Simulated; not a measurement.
# CH4BFSe (SMILES CB(F)[SeH]): BHLYP/6-31G(d) (spherical functions)

What is the vertical singlet–triplet gap of CH4BFSe at BHLYP/6-31G* (spherical functions)? 

Program for the calculation: unnamed code.

96 further runs of the same task are left out: 96 set aside as unsound or not needed. Runs told in other sessions of the task aren't counted.

## 1. The system as given

The species is CH4BFSe (8 atoms), meant as a singlet with charge 0. SMILES: `CB(F)[SeH]`. Geometry: relaxed at PBE0-D4/def2-TZVP. This is one conformer, not always the lowest.

Bond lengths: C1–B2 1.557 Å, B2–F3 1.330 Å, B2–Se4 1.950 Å, C1–H5 1.096 Å, C1–H6 1.089 Å, C1–H7 1.095 Å, Se4–H8 1.466 Å. Angles: C1–B2–F3 119.3°, C1–B2–Se4 126.3°, F3–B2–Se4 114.5°, B2–C1–H5 109.2°, B2–C1–H6 114.6°, B2–C1–H7 109.4°, B2–Se4–H8 94.6°, H5–C1–H6 108.5°, H5–C1–H7 106.2°, H6–C1–H7 108.6°.

## 2. The energy at BHLYP/6-31G(d) (spherical functions)

in.yaml reads:

```yaml
crystal:
  periodic: [false, false, false]
  atoms:
    - {symbol: C, position_ang: [0.031600, 0.924800, -0.033200]}
    - {symbol: B, position_ang: [0.433300, -0.535500, -0.395600]}
    - {symbol: F, position_ang: [1.392300, -0.742200, -1.294100]}
    - {symbol: Se, position_ang: [-0.342700, -2.163400, 0.345700]}
    - {symbol: H, position_ang: [-0.308800, 1.440600, -0.937900]}
    - {symbol: H, position_ang: [-0.746600, 1.005800, 0.724100]}
    - {symbol: H, position_ang: [0.915800, 1.469900, 0.314200]}
    - {symbol: H, position_ang: [-1.283000, -1.457200, 1.221200]}
basis:
  gaussian:
    orbitals: 6-31G_st_-spherical.json
hamiltonian:
  xc: {name: BHLYP}
accuracy: high
output:
  orbitals: {seedname: orbitals}
```

The basis set 6-31G* is read from a file made from the Basis Set Exchange's data (not shown).

Run with:

```
$ dft run in.yaml --threads 1 --pin off --max-ram 2610MiB --events-out events.jsonl --progress --plain --runs-dir runs
```

Standard output:

```text
Warning: RAYON_NUM_THREADS=1 ignored (pool sized by the plan → 1); use --threads N
Functional definition: BHLYP
  name "BHLYP"
  parameter a = 0.5
  exchange = (1 - a)*b88_x + a*exact_x
  correlation = lyp_c
1805 factors; integrals over basis functions are off by at most 1.3e-8 eV
mean field evaluation 1: about -69833.8366 eV, gradient 3.5e1 eV
mean field evaluation 2: about -69834.7368 eV, gradient 3.0e1 eV
mean field evaluation 4: about -69836.4359 eV, gradient 1.2e0 eV
mean field evaluation 8: about -69836.7983 eV, gradient 1.5e-1 eV
mean field evaluation 16: about -69836.7985 eV, gradient 9.4e-5 eV
mean field -69836.79850372 eV, -2566.4550079294 hartree, gradient 8.1e-8 eV, S^2 0.000000; 0 other end points of the search recorded, 0 dependent functions left out
reference -69836.79852631 eV, -2566.4550087598 hartree; 29, 29 occupied and 53, 53 virtual orbitals, 1805 factors
Total energy: -69836.79852631 eV, -2566.4550087598 hartree
```

Run time: 8.4 s. Hardware: 1 thread of Arm Neoverse V2, shared host; peak memory 0.28 GiB.

## 3. The triplet

Changes to in.yaml since step 2:

```diff
@@ -12,8 +12,6 @@
 basis:
-  gaussian:
-    orbitals: 6-31G_st_-spherical.json
-hamiltonian:
-  xc: {name: BHLYP}
+  gaussian: {orbitals: 6-31G_st_-spherical.json}
+output: {orbitals: {seedname: orbitals}}
 accuracy: high
-output:
-  orbitals: {seedname: orbitals}
+hamiltonian: {xc: {name: BHLYP}}
+magnetization: {spin_polarized: true, initial_magnetization: 2}
```

The basis set 6-31G* is read from a file made from the Basis Set Exchange's data (not shown).

Run with:

```
$ dft run in.yaml --threads 1 --pin off --max-ram 2610MiB --events-out events.jsonl --progress --plain --runs-dir runs
```

Standard output:

```text
Warning: RAYON_NUM_THREADS=1 ignored (pool sized by the plan → 1); use --threads N
[... 5 set-up lines as earlier in the session ...]
1805 factors; integrals over basis functions are off by at most 1.3e-8 eV
mean field evaluation 1: about -69826.7884 eV, gradient 3.0e1 eV
mean field evaluation 2: about -69815.6324 eV, gradient 4.8e1 eV
mean field evaluation 4: about -69830.8969 eV, gradient 4.4e0 eV
mean field evaluation 8: about -69831.0603 eV, gradient 2.0e-1 eV
mean field evaluation 16: about -69831.0614 eV, gradient 1.5e-2 eV
mean field evaluation 32: about -69831.0623 eV, gradient 9.6e-3 eV
mean field -69831.06229625 eV, -2566.2442061930 hartree, gradient 3.5e-8 eV, S^2 2.007125; 4 other end points of the search recorded, 0 dependent functions left out
reference -69831.06231985 eV, -2566.2442070605 hartree; 30, 28 occupied and 52, 54 virtual orbitals, 1805 factors
Total energy: -69831.06231985 eV, -2566.2442070605 hartree
```

It took 44 s on 1 thread of Arm Neoverse V2, shared host; peak memory 0.45 GiB.

## 4. Outcome

Level: BHLYP/6-31G* (spherical functions).

| quantity | value |
| --- | --- |
| singlet: total energy | -2566.45501 Eh |
| singlet: HOMO energy | -8.32 eV |
| singlet: LUMO energy | 1.12 eV |
| singlet: HOMO–LUMO gap | 9.44 eV |
| triplet: total energy | -2566.24421 Eh |
| triplet: HOMO energy (highest over α and β) | -2.72 eV |
| triplet: ⟨S²⟩ | 2.007 |
| vertical energy of the triplet above the singlet | 5.736 eV |

In words: At this shape the triplet lies 5.74 eV (132 kcal/mol) above the singlet.
